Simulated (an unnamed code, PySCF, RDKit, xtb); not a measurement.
# Which structure has the formula C2H3BSi?

Given the formula C2H3BSi and nothing else, which arrangement of the atoms is the most stable in the gas at 298.15 K, and what are its properties?

Plan: many cheap relaxations first (GFN2-xTB), then density-functional screening, relaxation at B3LYP-D3(BJ)/def2-SVP, vibrations and a final energy. The numbers are computed, not measured.

5 further runs of the same task are left out: 1 for a known fault of the program, 4 set aside as unsound or not needed.

## 1. Possible bonding patterns

A program enumerates the bonding patterns with one Lewis structure each (two rings at most, one unusual centre or charged pair), with their diastereomers. O–O, O–halogen and N–halogen bonds and N–N–N chains are not drawn. 

c008 B#[Si]C=C; c032 [SiH2]=C1B=C1; c073 C#[Si]B=C; c109 B1C=[Si]=C1; c122 B1[C@@H]2C=[Si]12; c183 B=[Si]=C=C; c195 CC1=[Si]=B1; c238 B1=[SiH]C=C1; c257 B=CC#[SiH]; c272 C1=[Si]2CB12; c318 B1C2=C[Si@H]12; c320 B=C=C=[SiH2]; c351 B1=[Si]=CC1; c402 B=[SiH]C#C; c431 B1=C2C[Si@H]12; c453 C=BC#[SiH]; c539 B1=[Si]2C[C@H]12; c553 B#CC=[SiH2]; c590 B=C1C=[SiH]1; c595 BC1=[Si]=C1; c637 B=C[Si]#C; c694 B#C[SiH]=C; c712 B1=C2[SiH2][C@H]12; c713 B=C=[Si]=C; c881 B=[Si]1C=C1; c895 C1=C2[SiH2]B12; c912 B1C2=[SiH][C@H]12; c915 C1B2[SiH]=C12; c921 B1=C[SiH]=C1; c968 C#CB=[SiH2]; c982 C=[si]1bc1.

Candidates are built by distance geometry, with a force field where one applies, in up to four conformers (letters a to d). 6 starts with atoms placed at random are added, to find patterns that the rules miss.

## 2. Cheap relaxation of all starts

All 37 starts are relaxed the same way. One of them, c257a (enumerated, embedded by distance geometry and UFF), in full:

Contents of start.xyz:

```xyz
7
c257a
C     -0.788820    -0.043948     0.799035
C      0.055683     1.112825     0.802382
B     -2.002054    -0.391787    -0.059222
Si     0.896929     2.353174     0.774501
H     -2.548115    -0.288112    -0.629807
H     -0.605406    -0.853136     1.522090
H      1.787321     3.554052     0.712203
```

Run with:

```console
$ xtb start.xyz --gfn 2 --opt
```

Output, shortened:

```text
* xtb version 6.7.1
[...]
          :  # basis functions                  25          :
[...]
          :  # electrons                        18          :
[...]
          :  Hamiltonian                  GFN2-xTB          :
[...]
          :  net charge                          0          :
          :  unpaired electrons                  0          :
[...]
   *** convergence criteria satisfied after 19 iterations ***
[...]
   *** GEOMETRY OPTIMIZATION CONVERGED AFTER 30 ITERATIONS ***
[...]
   *** convergence criteria satisfied after 3 iterations ***
[...]
         ::                     SUMMARY                     ::
         :::::::::::::::::::::::::::::::::::::::::::::::::::::
         :: total energy              -8.620856746423 Eh    ::
         :: gradient norm              0.000829870290 Eh/a0 ::
         :: HOMO-LUMO gap              2.330223862466 eV    ::
         ::.................................................::
         :: SCC energy                -8.761888241383 Eh    ::
         :: -> isotropic ES            0.024200196477 Eh    ::
         :: -> anisotropic ES          0.001711033643 Eh    ::
         :: -> anisotropic XC         -0.003266639309 Eh    ::
         :: -> dispersion             -0.003960322107 Eh    ::
         :: repulsion energy           0.141031494960 Eh    ::
         :: add. restraining           0.000000000000 Eh    ::
         :: total charge              -0.000000000000 e     ::
         :::::::::::::::::::::::::::::::::::::::::::::::::::::
[...]
         9        2.0000           -0.3142162              -8.5503 (HOMO)
        10                         -0.2285820              -6.2200 (LUMO)
[...]
     #   Z          covCN         q      C6AA      α(0)
     1   6 C        2.815    -0.104    30.602     9.064
     2   6 C        2.766    -0.164    32.219     9.296
     3   5 B        2.755     0.180    18.624     7.221
     4  14 Si       1.793     0.286   189.673    29.268
     5   1 H        0.944    -0.088     5.144     3.546
     6   1 H        0.926     0.001     3.048     2.730
     7   1 H        0.909    -0.112     6.002     3.832
[...]
     #   Z sym  total        # sym  WBO       # sym  WBO       # sym  WBO
 ---------------------------------------------------------------------------
     1   6 C    3.906 --     2 C    1.573     3 B    1.264     6 H    0.970
     2   6 C    3.823 --     1 C    1.573     4 Si   1.100     3 B    1.090
     3   5 B    3.434 --     1 C    1.264     2 C    1.090     5 H    0.973
     4  14 Si   2.193 --     2 C    1.100     7 H    0.922
     5   1 H    0.992 --     3 B    0.973
     6   1 H    1.000 --     1 C    0.970
     7   1 H    0.987 --     4 Si   0.922
 ---------------------------------------------------------------------------
[...]
molecular dipole:
                 x           y           z       tot (Debye)
 q only:       -0.011       0.652       0.302
   full:        0.339       0.308       0.181       1.251
molecular quadrupole (traceless):
[...]
          | TOTAL ENERGY               -8.620856746423 Eh   |
          | GRADIENT NORM               0.000829870290 Eh/α |
          | HOMO-LUMO GAP               2.330223862466 eV   |
           -------------------------------------------------
[...]
```

## 3. What the search left

34 of the 37 relaxations converged; 3 ended on a minimum already found. 31 distinct structures remain, the lowest 22 here:

| label | start | SMILES after | spin | energy (kcal/mol) | note |
| --- | --- | --- | --- | --- | --- |
| c595a | drawn | [BH2][C]1[CH][Si]1 ‡ | singlet | 0.0 |  |
| c109a | drawn | [BH]1[CH]2[Si][CH]12 ‡ | singlet | 3.2 | bonds changed |
| c257a | drawn | [SiH][C]1[BH][CH]1 ‡ | singlet | 3.9 | bonds changed |
| c713a | drawn | B=C=[Si]=C | singlet | 5.8 |  |
| c122a | drawn | [BH]1[CH][CH][Si]1 ‡ | singlet | 6.1 | bonds changed |
| c021 | random | [BH2][Si][C][CH] ‡ | singlet | 8.8 |  |
| c320a | drawn | B=C=C=[SiH2] | singlet | 13.7 |  |
| c915a | drawn | [CH2][C][B][SiH] ‡ | singlet | 17.2 | bonds changed |
| c982a | drawn | [CH][B][Si][CH2] ‡ | singlet | 21.4 | bonds changed |
| c318a | drawn | [BH]1[CH][C][SiH]1 ‡ | singlet | 22.9 | bonds changed |
| c712a | drawn | C1=C2[SiH2]B12 | singlet | 27.6 | bonds changed |
| c402a | drawn | B=[SiH]C#C | singlet | 29.0 |  |
| c105 | random and drawn | [CH2]1[B]2[Si][CH]12 ‡ | singlet | 33.1 |  |
| c895a | drawn | [SiH2][B]1[C][CH]1 ‡ | singlet | 33.6 | bonds changed |
| c912a | drawn | [BH]1[C][SiH][CH]1 ‡ | singlet | 34.6 | bonds changed |
| c659 | random | [CH2][Si]1[B][CH]1 ‡ | singlet | 39.5 |  |
| c590a | drawn | B=C1C=[SiH]1 | singlet | 39.6 |  |
| c637a | drawn | B=C[Si]#C | singlet | 40.9 |  |
| c921a | drawn | [CH+]1B2[CH-][SiH]12 | singlet | 41.2 | bonds changed |
| c238a | drawn | B1=[SiH]C=C1 | singlet | 41.5 |  |
| c453a | drawn | C1B2[SiH]=C12 | singlet | 46.7 | bonds changed |
| c881a | drawn | B=[Si]1C=C1 | singlet | 49.7 |  |

‡ marks the bonded skeleton alone, with all bonds drawn single: no Lewis structure was assigned that passes a check against the bond lengths.

## 4. Single points on the low minima

A choice of the minima (the low ones first, few conformers of a pattern, up to a cap) and the lowest that fell apart get a single point at r2SCAN-D4/def2-SVP on the tight-binding geometry, and one at HF/STO-3G for comparison. The lowest singlets are also tried as triplets at the same geometry (label ending in t). The first, c595a:

Contents of input.yaml:

```yaml
crystal:
  periodic: [false, false, false]
  atoms:
    - {symbol: C, position_ang: [-1.206642, 0.574337, -0.375234]}
    - {symbol: C, position_ang: [-2.028193, -0.461817, -0.148910]}
    - {symbol: B, position_ang: [-0.318909, 1.501800, -1.079503]}
    - {symbol: Si, position_ang: [-1.892849, 0.386040, 1.485213]}
    - {symbol: H, position_ang: [-0.756263, 2.482921, -1.557957]}
    - {symbol: H, position_ang: [0.842181, 1.312593, -1.079080]}
    - {symbol: H, position_ang: [-2.392110, -1.230227, -0.810814]}
basis:
  gaussian:
    orbitals: def2-SVP
hamiltonian:
  xc: r2scan
  dispersion: d4
scf:
  lower_state_search: "off"
```

Run with:

```console
$ dft run input.yaml --threads 1 --pin off --max-ram 2610MiB --events-out events.jsonl --progress --plain --runs-dir runs
```

Output, shortened:

```text
Warning: RAYON_NUM_THREADS=1 ignored (pool sized by the plan → 1); use --threads N
Functional definition: r2SCAN
  name "r2SCAN"
[...]
840 factors; their error is unknown
[...]
mean field -10666.82431793 eV, -391.9985634507 hartree, gradient 2.9e-6 eV, S^2 0.000000; 0 other end points of the search recorded, 0 dependent functions left out
reference -10666.82432758 eV, -391.9985638053 hartree; 17, 17 occupied and 58, 58 virtual orbitals, 840 factors
Total energy: -10666.85903647 eV, -391.9998393336 hartree
Checks for a lower state left out: stability, starts, cluster_reference, orbital_swaps, neighbouring_geometries, increment
```

Run time: 1.5 s. Hardware: 1 thread of AMD EPYC 7R43 (Zen 3), shared host.

Relative energies in kcal/mol, each column from its lowest structure that stays in one piece:

| label | SMILES | spin | GFN2-xTB | HF/STO-3G | r2SCAN-D4/def2-SVP |
| --- | --- | --- | --- | --- | --- |
| c109a | [BH]1[CH]2[Si][CH]12 ‡ | singlet | 3.2 | 0.0 | 0.0 |
| c595a | [BH2][C]1[CH][Si]1 ‡ | singlet | 0.0 | 6.5 | 0.2 |
| c122a | [BH]1[CH][CH][Si]1 ‡ | singlet | 6.1 | 4.6 | 4.4 |
| c257a | [SiH][C]1[BH][CH]1 ‡ | singlet | 3.9 | 8.5 | 15.7 |
| c320a | B=C=C=[SiH2] | singlet | 13.7 | 89.5 | 43.9 |
| c122at | [BH]1[CH][CH][Si]1 ‡ | triplet | – | – | 44.7 |
| c713a | B=C=[Si]=C | singlet | 5.8 | 113.3 | 44.8 |
| c915a | [CH2][C][B][SiH] ‡ | singlet | 17.2 | 97.6 | 46.9 |
| c021 | [BH2][Si][C][CH] ‡ | singlet | 8.8 | 51.8 | 48.7 |
| c318a | [BH]1[CH][C][SiH]1 ‡ | singlet | 22.9 | 81.3 | 56.1 |
| c109at | [BH]1[CH]2[Si][CH]12 ‡ | triplet | – | – | 62.8 |
| c982a | [CH][B][Si][CH2] ‡ | singlet | 21.4 | 129.4 | 62.9 |
| c595at | [BH2][C]1[CH][Si]1 ‡ | triplet | – | – | 68.3 |

‡ marks the bonded skeleton alone, with all bonds drawn single: no Lewis structure was assigned that passes a check against the bond lengths.

## 5. Refinement at B3LYP-D3(BJ)/def2-SVP

4 candidates are relaxed at B3LYP-D3(BJ)/def2-SVP (chosen among the lowest in one piece). The first, c109a:

Contents of input.yaml:

```yaml
basis:
  gaussian: {orbitals: def2-SVP}
crystal:
  periodic: [false, false, false]
  atoms:
    - {symbol: C, position_ang: [-0.595633, -0.033995, 0.810126]}
    - {symbol: C, position_ang: [-0.184416, 1.560655, 0.815885]}
    - {symbol: B, position_ang: [-0.473152, 0.789177, -0.442248]}
    - {symbol: Si, position_ang: [0.973866, 0.408158, 1.765871]}
    - {symbol: H, position_ang: [-0.689803, 0.849342, -1.576252]}
    - {symbol: H, position_ang: [-1.479407, -0.506329, 1.219360]}
    - {symbol: H, position_ang: [-0.730674, 2.398322, 1.229953]}
hamiltonian: {xc: {name: B3LYP}, dispersion: d3bj}
scf: {lower_state_search: "off"}
relax: {f_tol: 0.003}
```

Run with:

```console
$ dft run input.yaml --threads 1 --pin off --max-ram 2610MiB --events-out events.jsonl --progress --plain --runs-dir runs
```

Output, shortened:

```text
Warning: RAYON_NUM_THREADS=1 ignored (pool sized by the plan → 1); use --threads N
[...]
Functional definition: B3LYP
  name "B3LYP"
[...]
829 factors; integrals over basis functions are off by at most 3.5e-4 eV
[...]
mean field -10669.96967609 eV, -392.1141532310 hartree, gradient 1.3e-6 eV, S^2 0.000000; 0 other end points of the search recorded, 0 dependent functions left out
[...]
reference -10669.96989567 eV, -392.1141613004 hartree; 17, 17 occupied and 58, 58 virtual orbitals, 829 factors
relax step   1: F+E_penalty+E_count = -10670.24569933 eV  Δ(F+E_penalty+E_count) = +0.000e0 eV  max|allowed force component| = 1.438e0 eV/Å  Δτ_max = 0.0000 Å  (15 SCF iters, accepted)
[...]
relax step   5: F+E_penalty+E_count = -10670.36460736 eV  Δ(F+E_penalty+E_count) = -2.085e-4 eV  max|allowed force component| = 1.591e-2 eV/Å  Δτ_max = 0.0070 Å  (14 SCF iters, accepted)
[...]
relax step   6: F+E_penalty+E_count = -10670.36464060 eV  Δ(F+E_penalty+E_count) = -3.325e-5 eV  max|allowed force component| = 2.105e-3 eV/Å  Δτ_max = 0.0020 Å  (12 SCF iters, accepted)
Total energy: -10670.36486095 eV, -392.1286760069 hartree
Atom 0 at    -0.620522    -0.074681     0.830202 Å, force    -0.001309    -0.000639     0.002105 eV/Å
Atom 1 at    -0.186735     1.608038     0.836367 Å, force    -0.000950     0.001183     0.001951 eV/Å
Atom 2 at    -0.479018     0.790566    -0.384441 Å, force    -0.001120     0.000364    -0.001976 eV/Å
Atom 3 at     0.939603     0.417207     1.710365 Å, force     0.000775    -0.000219    -0.000567 eV/Å
Atom 4 at    -0.672831     0.844852    -1.561814 Å, force     0.000638    -0.000191     0.002042 eV/Å
Atom 5 at    -1.487378    -0.641195     1.190236 Å, force     0.001416     0.001513    -0.001797 eV/Å
Atom 6 at    -0.672338     2.520543     1.201780 Å, force     0.000550    -0.002012    -0.001758 eV/Å
Dipole moment:    -0.131555     0.033392     0.142587 e Å
Checks for a lower state left out: stability, starts, cluster_reference, orbital_swaps, neighbouring_geometries, increment
```

It took 11 s on 1 thread of AMD EPYC 7R43 (Zen 3), shared host.

Energy change by step (eV): 0.0000, -0.0837, -0.1154, -0.1187, -0.1189, -0.1189.

After the run. Bond lengths: C1–B3 1.498 Å, C2–B3 1.498 Å, C1–Si4 1.858 Å, C2–Si4 1.858 Å, B3–H5 1.194 Å, C1–H6 1.096 Å, C2–H7 1.096 Å. Angles: C1–B3–C2 70.9°, B3–C1–Si4 98.7°, B3–C2–Si4 98.7°, C1–Si4–C2 55.8°, C1–B3–H5 144.1°, C2–B3–H5 144.1°, B3–C1–H6 129.7°, Si4–C1–H6 130.2°, B3–C2–H7 129.7°, Si4–C2–H7 130.2°. A long bond or contact: C1–C2 1.738 Å.

## 6. Ranking at B3LYP-D3(BJ)/def2-SVP

| label | spin | r2SCAN-D4/def2-SVP (kcal/mol) | B3LYP-D3(BJ)/def2-SVP, relaxed (kcal/mol) | time |
| --- | --- | --- | --- | --- |
| c595a | singlet | 0.2 | 0.0 | 25 s |
| c109a | singlet | 0.0 | 6.4 | 11 s |
| c122a | singlet | 4.4 | 7.8 | 18 s |
| c257a | singlet | 15.7 | 16.4 | 25 s |

c595a: Bond lengths: C1–C2 1.325 Å, C1–B3 1.473 Å, C1–Si4 1.973 Å, C2–Si4 1.829 Å, B3–H5 1.207 Å, B3–H6 1.208 Å, C2–H7 1.090 Å. Angles: C1–C2–Si4 75.6°, C2–C1–B3 152.1°, C2–C1–Si4 63.9°, B3–C1–Si4 88.2°, C1–Si4–C2 40.6°, C1–C2–H7 135.4°, Si4–C2–H7 149.0°, C1–B3–H5 119.3°, C1–B3–H6 119.4°, H5–B3–H6 120.8°.

c109a: Bond lengths: C1–B3 1.498 Å, C2–B3 1.498 Å, C1–Si4 1.858 Å, C2–Si4 1.858 Å, B3–H5 1.194 Å, C1–H6 1.096 Å, C2–H7 1.096 Å. Angles: C1–B3–C2 70.9°, B3–C1–Si4 98.7°, B3–C2–Si4 98.7°, C1–Si4–C2 55.8°, C1–B3–H5 144.1°, C2–B3–H5 144.1°, B3–C1–H6 129.7°, Si4–C1–H6 130.2°, B3–C2–H7 129.7°, Si4–C2–H7 130.2°. A long bond or contact: C1–C2 1.738 Å.

c122a: Bond lengths: C1–C2 1.397 Å, C1–B3 1.489 Å, C2–Si4 1.857 Å, B3–Si4 2.018 Å, B3–H5 1.199 Å, C1–H6 1.095 Å, C2–H7 1.098 Å. Angles: C1–C2–Si4 94.2°, C2–C1–B3 87.4°, C1–B3–Si4 85.2°, C2–Si4–B3 61.8°, C1–C2–H7 126.7°, Si4–C2–H7 138.6°, C2–C1–H6 129.7°, B3–C1–H6 142.2°, C1–B3–H5 134.0°, Si4–B3–H5 139.7°. A long bond or contact: C1–Si4 2.405 Å.

c257a: Bond lengths: C1–C2 1.353 Å, C1–B3 1.450 Å, C2–B3 1.559 Å, C2–Si4 1.797 Å, B3–H5 1.188 Å, C1–H6 1.090 Å, Si4–H7 1.531 Å. Angles: C1–C2–B3 59.2°, C1–C2–Si4 164.3°, B3–C2–Si4 106.2°, C2–C1–B3 67.5°, C1–B3–C2 53.3°, C2–C1–H6 136.4°, B3–C1–H6 156.1°, C1–B3–H5 156.3°, C2–B3–H5 150.5°, C2–Si4–H7 91.6°.

## 7. Vibrations and thermal terms

The lowest few in one piece go on as finalists (c257a drops out). Harmonic vibrations at B3LYP-D3(BJ)/def2-SVP test each finalist and give the zero-point energy and the thermal terms. The first, c595a:

Contents of input.yaml:

```yaml
basis:
  gaussian:
    orbitals: def2-SVP
crystal:
  periodic: [false, false, false]
  atoms:
    - {symbol: C, position_ang: [-1.236629, 0.324494, -0.879771]}
    - {symbol: C, position_ang: [-2.037985, -0.508901, -0.232887]}
    - {symbol: B, position_ang: [-0.357489, 1.505597, -0.935194]}
    - {symbol: Si, position_ang: [-1.525682, 0.707057, 1.034376]}
    - {symbol: H, position_ang: [-0.817313, 2.569684, -1.273262]}
    - {symbol: H, position_ang: [0.832185, 1.366268, -0.782304]}
    - {symbol: H, position_ang: [-2.609872, -1.398552, -0.497242]}
phonons: {}
scf:
  lower_state_search: "off"
hamiltonian:
  xc: {name: B3LYP}
  dispersion: d3bj
```

Run with:

```console
$ dft run input.yaml --threads 1 --pin off --max-ram 2610MiB --events-out events.jsonl --progress --plain --runs-dir runs
```

Output, shortened:

```text
Warning: RAYON_NUM_THREADS=1 ignored (pool sized by the plan → 1); use --threads N
[... 2 set-up lines as earlier in the session ...]
[...]
832 factors; integrals over basis functions are off by at most 4.1e-4 eV
[...]
mean field -10670.34449123 eV, -392.1279274333 hartree, gradient 5.3e-6 eV, S^2 0.000000; 0 other end points of the search recorded, 0 dependent functions left out
[...]
reference -10670.34472408 eV, -392.1279359906 hartree; 17, 17 occupied and 58, 58 virtual orbitals, 832 factors
[...]
832 factors; integrals over basis functions are off by at most 4.1e-4 eV
mean field -10670.34437774 eV, -392.1279232626 hartree, gradient 2.2e-6 eV, S^2 0.000000; 0 other end points of the search recorded, 0 dependent functions left out
[...]
reference -10670.34461061 eV, -392.1279318204 hartree; 17, 17 occupied and 58, 58 virtual orbitals, 832 factors
[...]
832 factors; integrals over basis functions are off by at most 4.1e-4 eV
[...]
Total energy: -10670.64290448 eV, -392.1388939179 hartree
Atom 0 at    -1.236629     0.324494    -0.879771 Å, force     0.001688     0.000386    -0.000011 eV/Å
Atom 1 at    -2.037985    -0.508901    -0.232887 Å, force    -0.001411    -0.000927    -0.000029 eV/Å
Atom 2 at    -0.357489     1.505597    -0.935194 Å, force    -0.000037    -0.000369     0.000840 eV/Å
Atom 3 at    -1.525682     0.707057     1.034376 Å, force    -0.001281    -0.000450    -0.000895 eV/Å
Atom 4 at    -0.817313     2.569684    -1.273262 Å, force     0.000561     0.001879     0.000252 eV/Å
Atom 5 at     0.832185     1.366268    -0.782304 Å, force    -0.000193    -0.000438    -0.001361 eV/Å
Atom 6 at    -2.609872    -1.398552    -0.497242 Å, force     0.000672    -0.000082     0.001205 eV/Å
Dipole moment:    -0.259357    -0.253493     0.249764 e Å
Vibrations: 176.93 348.82 529.36 646.11 710.41 818.60 852.05 871.77 948.04 1017.67 1185.41 1708.19 2552.25 2636.00 3234.23 cm⁻¹, zero-point energy 1.130477 eV
Checks for a lower state left out: stability, starts, cluster_reference, orbital_swaps, neighbouring_geometries, increment
```

Wall time 61 s (1 thread of AMD EPYC 7R43 (Zen 3), shared host).

## 8. Zero-point energy and free-energy terms

At 298.15 K and 1 atm, ideal gas, rigid rotor and harmonic oscillator:

| label | SMILES | spin | point group | lowest mode (cm⁻¹) | zero-point (kcal/mol) | G − E (kcal/mol) |
| --- | --- | --- | --- | --- | --- | --- |
| c595a | [BH2][C]1[CH][Si]1 ‡ | singlet | Cs | 177 | 26.1 | 9.2 |
| c109a | [BH]1[CH]2[Si][CH]12 ‡ | singlet | Cs | 331 | 26.9 | 10.3 |
| c122a | [BH]1[CH][CH][Si]1 ‡ | singlet | C1 | 324 | 27.1 | 10.0 |

Chiral structures get −RT ln 2 for their mirror image.

‡ marks the bonded skeleton alone, with all bonds drawn single: no Lewis structure was assigned that passes a check against the bond lengths.

## 9. Energies at the top level

Each finalist gets a single point at CCSD(T)/def2-TZVP.

c595a, CCSD(T)/def2-TZVP:

input.yaml: that of step 7 with these lines changed.

```diff
@@ -1,4 +1 @@
-basis:
-  gaussian:
-    orbitals: def2-SVP
 crystal:
@@ -13,7 +10,7 @@
     - {symbol: H, position_ang: [-2.609872, -1.398552, -0.497242]}
-phonons: {}
-scf:
-  lower_state_search: "off"
-hamiltonian:
-  xc: {name: B3LYP}
-  dispersion: d3bj
+basis:
+  gaussian:
+    orbitals: def2-TZVP
+correlation:
+  method: ccsd_t
+  frozen_orbitals: {Si: 5, C: 1, B: 1, H: 0}
```

Run with:

```console
$ dft run input.yaml --threads 1 --pin off --max-ram 2610MiB --events-out events.jsonl --progress --plain --runs-dir runs
```

Output, shortened:

```text
Warning: RAYON_NUM_THREADS=1 ignored (pool sized by the plan → 1); use --threads N
Functional definition: HF
  name "HF"
[...]
955 factors; integrals over basis functions are off by at most 1.1e-3 eV
[...]
mean field -10641.07562316 eV, -391.0523163709 hartree, gradient 9.6e-6 eV, S^2 0.000000; 0 other end points of the search recorded, 0 dependent functions left out
8 core orbitals not correlated: weight in the atoms' cores, before any rotation towards them, 1.000 or more for the frozen orbitals, at most 0.000 for the correlated occupied ones
reference -10641.07562316 eV, -391.0523163709 hartree; 9, 9 occupied and 131, 131 virtual orbitals, 955 factors
second order -13.76564448 eV of doubles, -0.00000000 eV of singles
cycle   1  -13.96995116 eV  change   -2.0e-1 eV  update   1.0e-1
[...]
cycle  10  -14.52698541 eV  change    1.7e-5 eV  update   1.2e-5
perturbative correction -0.83587579 eV, -0.0307178688 hartree
Total energy: -10656.43848436 eV, -391.6168911067 hartree
```

Run time: 30 s. Hardware: 1 thread of AMD EPYC 7R43 (Zen 3), shared host; peak memory 0.93 GiB.

## 10. c109a at CCSD(T)/def2-TZVP

Contents of input.yaml:

```yaml
crystal:
  periodic: [false, false, false]
  atoms:
    - symbol: C
      position_ang: [-0.620522, -0.074681, 0.830202]
    - symbol: C
      position_ang: [-0.186735, 1.608038, 0.836367]
    - symbol: B
      position_ang: [-0.479018, 0.790566, -0.384441]
    - symbol: Si
      position_ang: [0.939603, 0.417207, 1.710365]
    - symbol: H
      position_ang: [-0.672831, 0.844852, -1.561814]
    - symbol: H
      position_ang: [-1.487378, -0.641195, 1.190236]
    - symbol: H
      position_ang: [-0.672338, 2.520543, 1.201780]
basis:
  gaussian: {orbitals: def2-TZVP}
correlation: {method: ccsd_t, frozen_orbitals: {Si: 5, C: 1, B: 1, H: 0}}
```

Run with:

```console
$ dft run input.yaml --threads 1 --pin off --max-ram 2610MiB --events-out events.jsonl --progress --plain --runs-dir runs
```

Output, shortened:

```text
Warning: RAYON_NUM_THREADS=1 ignored (pool sized by the plan → 1); use --threads N
[... 2 set-up lines as earlier in the session ...]
[...]
958 factors; integrals over basis functions are off by at most 1.1e-3 eV
[...]
mean field -10640.89757771 eV, -391.0457733213 hartree, gradient 4.5e-6 eV, S^2 0.000000; 0 other end points of the search recorded, 0 dependent functions left out
8 core orbitals not correlated: weight in the atoms' cores, before any rotation towards them, 1.000 or more for the frozen orbitals, at most 0.000 for the correlated occupied ones
reference -10640.89757771 eV, -391.0457733213 hartree; 9, 9 occupied and 131, 131 virtual orbitals, 958 factors
second order -13.72391705 eV of doubles, -0.00000000 eV of singles
cycle   1  -13.98982098 eV  change   -2.7e-1 eV  update   9.9e-2
[...]
cycle  10  -14.50893509 eV  change    1.8e-5 eV  update   1.2e-5
perturbative correction -0.79569808 eV, -0.0292413652 hartree
Total energy: -10656.20221088 eV, -391.6082082164 hartree
```

It took 29 s on 1 thread of AMD EPYC 7R43 (Zen 3), shared host; peak memory 0.94 GiB.

(Part 1 of 2 ends here.)
